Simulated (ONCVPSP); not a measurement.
# Pseudopotential generation for Ni: ONCV, PBEsol

Do these settings give a usable potential? It is generated, then checked for transferability, scattering, ghosts and hardness.

The numbers are computed with ONCVPSP 4.0.1.1 (patched build) (PBEsol, scalar-relativistic, spin-unpolarised reference atom).

### Step 1. Starting point

The settings as typed:

| Item | Value |
| --- | --- |
| element | nickel (Ni, Z = 28) |
| type | optimised norm-conserving Vanderbilt (ONCV) |
| frozen core | [Ne] |
| valence charge | 18 |
| reference configuration | 3s2 3p6 3d8 4s2 |
| partial waves | 3s+4s: rc 1.45 bohr, ncon 4, nbas 8, qcut 10.4 1/bohr, 2 projectors; 3p: rc 1.15 bohr, ncon 3, nbas 7, qcut 12.5 1/bohr, 1 projector; 3d: rc 1.35 bohr, ncon 4, nbas 9, qcut 13.9 1/bohr, 2 projectors, debl 2.6 Ha |
| local potential | polynomial inside 0.95 bohr (lpopt 4, dvloc0 4 Ha) |
| core correction | Teter function fitted to the true core (icmod 2), fcfact 0.15 |

The outer shells as boxes (Hund's rule for the drawing; the calculation is spin-unpolarised):

```
[Ne] core
3s [↑↓]
3p [↑↓][↑↓][↑↓]
3d [↑↓][↑↓][↑↓][↑ ][↑ ]
4s [↑↓]
```

The nodes and maxima of the atom's own shells, from an earlier all-electron run, set the scale for the radii.

All-electron outer shells of the reference configuration (PBEsol, scalar-relativistic, ld1.x):

| shell | level (eV) | outermost node (bohr) | outermost maximum (bohr) |
| --- | --- | --- | --- |
| 2p | -844.17 | – | 0.16 |
| 3s | -110.78 | 0.30 | 0.64 |
| 3p | -71.25 | 0.27 | 0.65 |
| 3d | -8.90 | – | 0.63 |
| 4s | -5.66 | 0.92 | 2.24 |
| 4p | -1.19 | 1.00 | 3.14 |

### Step 2. Generation

Ni.dat

```
# ATOM AND REFERENCE CONFIGURATION
# atsym  z   nc   nv     iexc    psfile
  Ni 28.00    3    4  -116133      upf
#
#   n    l    f
    1    0    2.00
    2    0    2.00
    2    1    6.00
    3    0    2.00
    3    1    6.00
    3    2    8.00
    4    0    2.00
#
# PSEUDOPOTENTIAL AND OPTIMIZATION
# lmax
    2
#
#   l,   rc,      ep,       ncon, nbas, qcut
    0    1.45    0.00    4    8   10.40
    1    1.15    0.00    3    7   12.50
    2    1.35    0.00    4    9   13.90
#
# LOCAL POTENTIAL
# lloc, lpopt,  rc(5),   dvloc0
    4    4    0.95    4.00
#
# VANDERBILT-KLEINMAN-BYLANDER PROJECTORs
# l, nproj, debl
    0    2    0.60
    1    1    2.70
    2    2    2.60
#
# MODEL CORE CHARGE
# icmod, fcfact, rcfact
    2    0.15    1.00
#
# LOG DERIVATIVE ANALYSIS
# epsh1, epsh2, depsh
   -6.00    5.00    0.04
#
# OUTPUT GRID
# rlmax, drl
    6.00    0.01
#
# TEST CONFIGURATIONS
# ncnf
    4
# nvcnf
#   n    l    f
    4
    3    0    2.00
    3    1    6.00
    3    2    8.00
    4    0    1.00
#
    4
    3    0    2.00
    3    1    6.00
    3    2    8.00
    4    0    0.00
#
    4
    3    0    2.00
    3    1    6.00
    3    2    7.00
    4    0    0.00
#
    4
    3    0    2.00
    3    1    6.00
    3    2    8.00
    4    0    1.50
#
```

Started as:

```bash
oncvpsp.x < Ni.dat > Ni.out
```

Output in Ni.out (without the consistency checks and plot data):

```text
ONCVPSP  (Optimized Norm-Conservinng Vanderbilt PSeudopotential)
scalar-relativistic version 4.0.1.1, modified

#   n    l    f        energy (Ha)
    1    0    2.00    -3.0150409E+02
    2    0    2.00    -3.6045957E+01
    2    1    6.00    -3.1022624E+01
    3    0    2.00    -4.0709978E+00
    3    1    6.00    -2.6185621E+00
    3    2    8.00    -3.2709799E-01
    4    0    2.00    -2.0809704E-01

Reference configufation results
  iterations    31
  all-electron total energy (Ha)   -1.51923584D+03

Begin loop to  construct optimized pseudo wave functions
and semi-local pseudopoentials for all angular momenta

Calculating optimized projector #   1

 for l=   0

    Fraction of norm inside rc  0.981039
    Optimizing pswf for qcut=  10.41 a_B^-1,  ecut=  54.22 Ha
    Residual kinetic energy error=  1.32D-08 Ha

    Energy error per electron        Cutoff
         Ha          eV             Ha
         0.01000     0.27211       11.34
         0.00100     0.02721       25.16
         0.00010     0.00272       34.22
         0.00001     0.00027       40.55

Calculating optimized projector #   2

 for l=   0

    Fraction of norm inside rc  0.070857
    Optimizing pswf for qcut=  10.41 a_B^-1,  ecut=  54.22 Ha
    Residual kinetic energy error=  2.83D-08 Ha

    Energy error per electron        Cutoff
         Ha          eV             Ha
         0.01000     0.27211        8.41
         0.00100     0.02721       21.91
         0.00010     0.00272       33.60
         0.00001     0.00027       41.12

Calculating optimized projector #   1

 for l=   1

    Fraction of norm inside rc  0.880339
    Optimizing pswf for qcut=  12.49 a_B^-1,  ecut=  78.03 Ha
    Residual kinetic energy error=  1.66D-08 Ha

    Energy error per electron        Cutoff
         Ha          eV             Ha
         0.01000     0.27211       33.42
         0.00100     0.02721       42.83
         0.00010     0.00272       51.47
         0.00001     0.00027       58.76

   Wellstate for l =  2  n =  5
     eigenvalue =   2.2729
     asymptotic potential =   2.7729
     half-point radius =  3.3087

Calculating optimized projector #   1

 for l=   2

    Fraction of norm inside rc  0.784286
    Optimizing pswf for qcut=  13.89 a_B^-1,  ecut=  96.40 Ha
    Residual kinetic energy error=  2.60D-07 Ha

    Energy error per electron        Cutoff
         Ha          eV             Ha
         0.01000     0.27211       54.67
         0.00100     0.02721       65.63
         0.00010     0.00272       74.58
         0.00001     0.00027       82.11

Calculating optimized projector #   2

 for l=   2

    Fraction of norm inside rc  0.082235
    Optimizing pswf for qcut=  13.89 a_B^-1,  ecut=  96.40 Ha
    Residual kinetic energy error=  6.80D-08 Ha

    Energy error per electron        Cutoff
         Ha          eV             Ha
         0.01000     0.27211       51.85
         0.00100     0.02721       64.81
         0.00010     0.00272       75.08
         0.00001     0.00027       83.33

Construct Vanderbilt / Kleinmman-Bylander projectors

B matrix Hermiticity error, ll=   0
   1   2    4.1177E-04

  Orthonormal projector coefficients  3.2979E+00 -5.6233E-01

B matrix Hermiticity error, ll=   2
   1   2   -2.5931E-04

  Orthonormal projector coefficients -1.5484E+01 -3.7583E+00

Model core correction analysis
  based on d2Exc/dn_idn_j

d2excae - all-electron derivatives

   -4.268881D-02   -3.978022D-02   -2.924154D-02   -1.881640D-03
   -3.978040D-02   -3.827555D-02   -2.886828D-02   -2.273744D-03
   -2.924192D-02   -2.886851D-02   -2.659900D-02   -6.760615D-03
   -1.881595D-03   -2.273618D-03   -6.759041D-03   -3.281334D-02

d2excps - pseudofunction derivatives with no core correction

   -5.288092D-02   -4.204540D-02   -3.089447D-02   -2.659140D-03
   -4.204656D-02   -4.009853D-02   -3.178327D-02   -2.422645D-03
   -3.089469D-02   -3.178346D-02   -2.832808D-02   -6.731298D-03
   -2.659706D-03   -2.422524D-03   -6.729725D-03   -3.286017D-02

rms 2nd derivative error    3.001821E-03

amplitude prefactor, scale prefactor
    5.7684    1.2891

d2excps - pseudofunction derivatives with core correction

   -4.013571D-02   -3.776116D-02   -2.938366D-02   -1.885900D-03
   -3.776114D-02   -3.774998D-02   -3.079700D-02   -2.169083D-03
   -2.938377D-02   -3.079715D-02   -2.789882D-02   -6.641308D-03
   -1.885842D-03   -2.168950D-03   -6.639733D-03   -3.281333D-02

rms 2nd derivative error    1.229034E-03

Pseudoatom total energy -168.576299

Diagnostic tests using Vanderbilt-Kleinman-Bylander pseudopotentials
  1 or more projectors used as specified by nproj input data

   l    rcore       rmatch      e in        delta e   norm test  slope test

   0   1.4520967   1.4961855  -4.0709978   0.0000053   1.0002700   1.0002410
   0   1.4520967   1.4961855  -0.2080970   0.0000026   1.0000229   1.0000175

   1   1.1568373   1.1919613  -2.6185621  -0.0000145   0.9999910   1.0000048

   2   1.3515116   1.3925464  -0.3270980  -0.0000039   1.0001168   1.0001276
   2   1.3515116   1.3925464   2.2729020   0.0000528   1.0002253   1.0002253

 Testing for bound ghosts
   n   l    E NL Schr. Eq   E Basis Diag.   E Cutoff

   1   0       -4.070992       -4.070991    125.68
   2   0       -0.208094       -0.133132    125.68

   2   1       -2.618577       -2.618510    116.18

   3   2       -0.327102       -0.323951    242.75

 Testing for highly-localized positive-energy ghosts
       l    <radius>/rc     E Basis Diag.   E Cutoff

Test configuration 0

   n   l     f        eae           eps        diff
   1   0  2.0000 -301.50409289
   2   0  2.0000  -36.04595739
   2   1  6.0000  -31.02262425
   3   0  2.0000   -4.07099776   -4.07099249    5.27D-06
   3   1  6.0000   -2.61856205   -2.61857659   -1.45D-05
   3   2  8.0000   -0.32709799   -0.32710189   -3.89D-06
   4   0  2.0000   -0.20809704   -0.20809447    2.57D-06

    Total energies and differences
      AE_ref= -1.51923584D+03  AE_tst= -1.51923584D+03  dif=  0.00D+00
      PS_ref= -1.68576299D+02  PS_tst= -1.68576299D+02  dif=  1.09D-11
      PSP excitation error= -1.09D-11

Test configuration 1

   n   l     f        eae           eps        diff
   1   0  2.0000 -301.84076310
   2   0  2.0000  -36.37529413
   2   1  6.0000  -31.35257772
   3   0  2.0000   -4.40592003   -4.40605351   -1.33D-04
   3   1  6.0000   -2.95400625   -2.95397081    3.54D-05
   3   2  8.0000   -0.65982914   -0.66006156   -2.32D-04
   4   0  1.0000   -0.48425497   -0.48418618    6.88D-05

    Total energies and differences
      AE_ref= -1.51923584D+03  AE_tst= -1.51889271D+03  dif=  3.43D-01
      PS_ref= -1.68576299D+02  PS_tst= -1.68233160D+02  dif=  3.43D-01
      PSP excitation error= -3.71D-06

Test configuration 2

   n   l     f        eae           eps        diff
   1   0  2.0000 -302.23184236
   2   0  2.0000  -36.75496809
   2   1  6.0000  -31.73320281
   3   0  2.0000   -4.79274460   -4.79333631   -5.92D-04
   3   1  6.0000   -3.34120912   -3.34123157   -2.24D-05
   3   2  8.0000   -1.04147512   -1.04211532   -6.40D-04

    Total energies and differences
      AE_ref= -1.51923584D+03  AE_tst= -1.51825836D+03  dif=  9.77D-01
      PS_ref= -1.68576299D+02  PS_tst= -1.67598880D+02  dif=  9.77D-01
      PSP excitation error=  5.95D-05

Test configuration 3

   n   l     f        eae           eps        diff
   1   0  2.0000 -302.98356898
   2   0  2.0000  -37.52766068
   2   1  6.0000  -32.50392377
   3   0  2.0000   -5.52157176   -5.52425868   -2.69D-03
   3   1  6.0000   -4.06174897   -4.06241613   -6.67D-04
   3   2  7.0000   -1.72832343   -1.72699799    1.33D-03

    Total energies and differences
      AE_ref= -1.51923584D+03  AE_tst= -1.51688258D+03  dif=  2.35D+00
      PS_ref= -1.68576299D+02  PS_tst= -1.66223046D+02  dif=  2.35D+00
      PSP excitation error=  1.17D-05

Test configuration 4

   n   l     f        eae           eps        diff
   1   0  2.0000 -301.66473710
   2   0  2.0000  -36.20344181
   2   1  6.0000  -31.18037461
   3   0  2.0000   -4.23105619   -4.23108841   -3.22D-05
   3   1  6.0000   -2.77888132   -2.77886384    1.75D-05
   3   2  8.0000   -0.48636763   -0.48646962   -1.02D-04
   4   0  1.5000   -0.34167408   -0.34164538    2.87D-05

    Total energies and differences
      AE_ref= -1.51923584D+03  AE_tst= -1.51909885D+03  dif=  1.37D-01
      PS_ref= -1.68576299D+02  PS_tst= -1.68439300D+02  dif=  1.37D-01
      PSP excitation error= -6.68D-06
```

Run time: 4.5 s. Hardware: 1 thread of Neoverse-V1, shared host.

All-electron and pseudo partial waves u(r) = r·R(r), from the program's wave files:

| r (bohr) | 3p AE | 3p PS |
| --- | --- | --- |
| 0.072 | -0.4665 | 0.0428 |
| 0.145 | -0.6298 | 0.1661 |
| 0.217 | -0.3404 | 0.3464 |
| 0.290 | 0.1193 | 0.5598 |
| 0.362 | 0.5479 | 0.7697 |
| 0.435 | 0.8780 | 0.9546 |
| 0.507 | 1.0868 | 1.0908 |
| 0.580 | 1.1940 | 1.1726 |
| 0.652 | 1.2211 | 1.1988 |
| 0.725 | 1.1928 | 1.1780 |
| 0.798 | 1.1288 | 1.1214 |
| 0.870 | 1.0454 | 1.0426 |
| 0.942 | 0.9525 | 0.9518 |
| 1.015 | 0.8559 | 0.8558 |
| 1.088 | 0.7615 | 0.7616 |
| 1.160 | 0.6736 | 0.6736 |
| 1.232 | 0.5923 | 0.5923 |
| 1.305 | 0.5173 | 0.5173 |
| 1.378 | 0.4499 | 0.4500 |
| 1.450 | 0.3909 | 0.3909 |
| 1.522 | 0.3387 | 0.3387 |
| 1.595 | 0.2921 | 0.2921 |
| 1.668 | 0.2515 | 0.2515 |
| 1.740 | 0.2166 | 0.2166 |
| 1.812 | 0.1863 | 0.1863 |
| 1.885 | 0.1598 | 0.1598 |

Densities times 4π (e/bohr³); a dash where the program caps the true core:

| r (bohr) | pseudo valence | true core | model core |
| --- | --- | --- | --- |
| 0.072 | 20.82 | – | 326.7 |
| 0.217 | 36.69 | – | 182.1 |
| 0.362 | 58.94 | 73.65 | 52.3 |
| 0.507 | 64.61 | 6.269 | 6.126 |
| 0.652 | 49.04 | 0.5001 | 0.1114 |
| 0.798 | 28.78 | 0.0383 | 0.007406 |
| 0.942 | 15.19 | 0.003078 | 0.0001118 |
| 1.088 | 7.902 | 0.0002419 | 0.0002712 |
| 1.232 | 4.334 | 1.999e-05 | 9.275e-06 |
| 1.378 | 2.495 | 1.651e-06 | 1.213e-05 |
| 1.522 | 1.541 | 1.572e-07 | 0 |
| 1.668 | 1.007 | 0 | 0 |
| 1.812 | 0.7015 | 0 | 0 |

### Step 3. The configuration tests of the same run

Excitation and ionisation energies from 3s2 3p6 3d8 4s2, with the error of the potential.

```tsv
valence configuration	charge	ΔE all-electron (eV)	error AE − PS (meV)
3s2 3p6 3d8 4s1	+1	9.337	-0.1
3s2 3p6 3d8 4s0	+2	26.599	+1.6
3s2 3p6 3d7 4s0	+3	64.036	+0.3
3s2 3p6 3d8 4s1.5	+0.5	3.728	-0.2
```

### Step 4. Does it scatter like the atom?

Taken from the files of the generation run. The phase is arctan(r·R′/R) of the radial function R, unwrapped, with energies in Ha. A pole is an energy at which the radial function vanishes at the test radius. The pseudo phase is shifted by a multiple of π to meet the all-electron one at the reference energy. Levels narrower than the energy grid can be missing from the poles. The last column is the largest difference on the grid between −0.5 and +0.5 Ha.

| channel | radius (bohr) | reference (Ha) | poles AE | poles PS | window around the reference with phases within 0.05 rad (Ha) | largest difference near zero (rad) |
| --- | --- | --- | --- | --- | --- | --- |
| s | 1.47 | -0.21 | -3.84 | -3.84 | the whole range | 0.000 |
| p | 1.17 | -2.62 | -1.43 | -1.42 | below 4.1 | 0.002 |
| d | 1.37 | -0.33 | 0.41 | 0.41 | the whole range | 0.000 |

Phases (rad) along the scan:

| E (Ha) | p AE | p PS | d AE | d PS |
| --- | --- | --- | --- | --- |
| -5.96 | 1.076 | 1.076 | 1.303 | 1.303 |
| -5.40 | 0.982 | 0.982 | 1.285 | 1.285 |
| -4.84 | 0.820 | 0.821 | 1.264 | 1.264 |
| -4.28 | 0.496 | 0.497 | 1.236 | 1.236 |
| -3.72 | -0.171 | -0.170 | 1.200 | 1.200 |
| -3.16 | -0.891 | -0.891 | 1.150 | 1.151 |
| -2.60 | -1.264 | -1.264 | 1.075 | 1.075 |
| -2.04 | -1.450 | -1.450 | 0.944 | 0.945 |
| -1.48 | -1.562 | -1.562 | 0.657 | 0.658 |
| -0.92 | -1.643 | -1.642 | -0.145 | -0.145 |
| -0.36 | -1.708 | -1.707 | -1.110 | -1.110 |
| 0.20 | -1.769 | -1.768 | -1.490 | -1.490 |
| 0.76 | -1.832 | -1.829 | -1.677 | -1.677 |
| 1.32 | -1.902 | -1.898 | -1.821 | -1.821 |
| 1.88 | -1.988 | -1.982 | -1.979 | -1.979 |
| 2.44 | -2.103 | -2.093 | -2.212 | -2.212 |
| 3.00 | -2.270 | -2.252 | -2.636 | -2.635 |
| 3.56 | -2.526 | -2.494 | -3.322 | -3.320 |
| 4.12 | -2.912 | -2.861 | -3.894 | -3.892 |
| 4.68 | -3.381 | -3.322 | -4.196 | -4.193 |

### Step 5. Plane-wave cutoff and ghosts

From the same output: the cutoffs (Ha) at which the residual kinetic energy of the hardest occupied pseudo-wave falls to 1 and 0.1 mHa per electron are 66 Ha and 75 Ha.

The program's own ghost test: no bound ghost flagged; no localised positive-energy state flagged.

Cutoff (Ha) at which the first wave of each channel reaches a given error (Ha per electron):

| error | s | p | d |
| --- | --- | --- | --- |
| 1.0e-02 | 11.3 | 33.4 | 54.7 |
| 3.2e-03 | 14.3 | 38.3 | 60.4 |
| 1.0e-03 | 25.2 | 42.8 | 65.6 |
| 3.2e-04 | 30.1 | 47.4 | 70.3 |
| 1.0e-04 | 34.2 | 51.5 | 74.6 |
| 3.2e-05 | 37.5 | 55.4 | 78.6 |
| 1.0e-05 | 40.6 | 58.8 | 82.1 |

### Step 6. Summary of results

| quantity | value |
| --- | --- |
| cutoffs for 1 and 0.1 mHa per electron, occupied waves | 66 Ha and 75 Ha |
| bound ghosts | none found |
| GHOST(+) flags | none at low energy |
| largest test error (AE − PS) | +1.6 meV, for 3s2 3p6 3d8 4s0 |
| largest phase difference near zero energy, channels read | 0.002 rad |
| rms error of d²Exc/dn², without and with the model core | 3.00 and 1.23 mHa |

In words: By total energies transferability is very good: the largest error is 1.6 meV on 26.6 eV, for 3s2 3p6 3d8 4s0. The potential is very hard: the looser tolerance needs 66 Ha. At the looser tolerance the 3d wave is the slowest; 3p needs 43 Ha. It is free of bound ghosts as far as tested. Near zero energy the phases of the channels with partial waves agree within 0.002 rad.
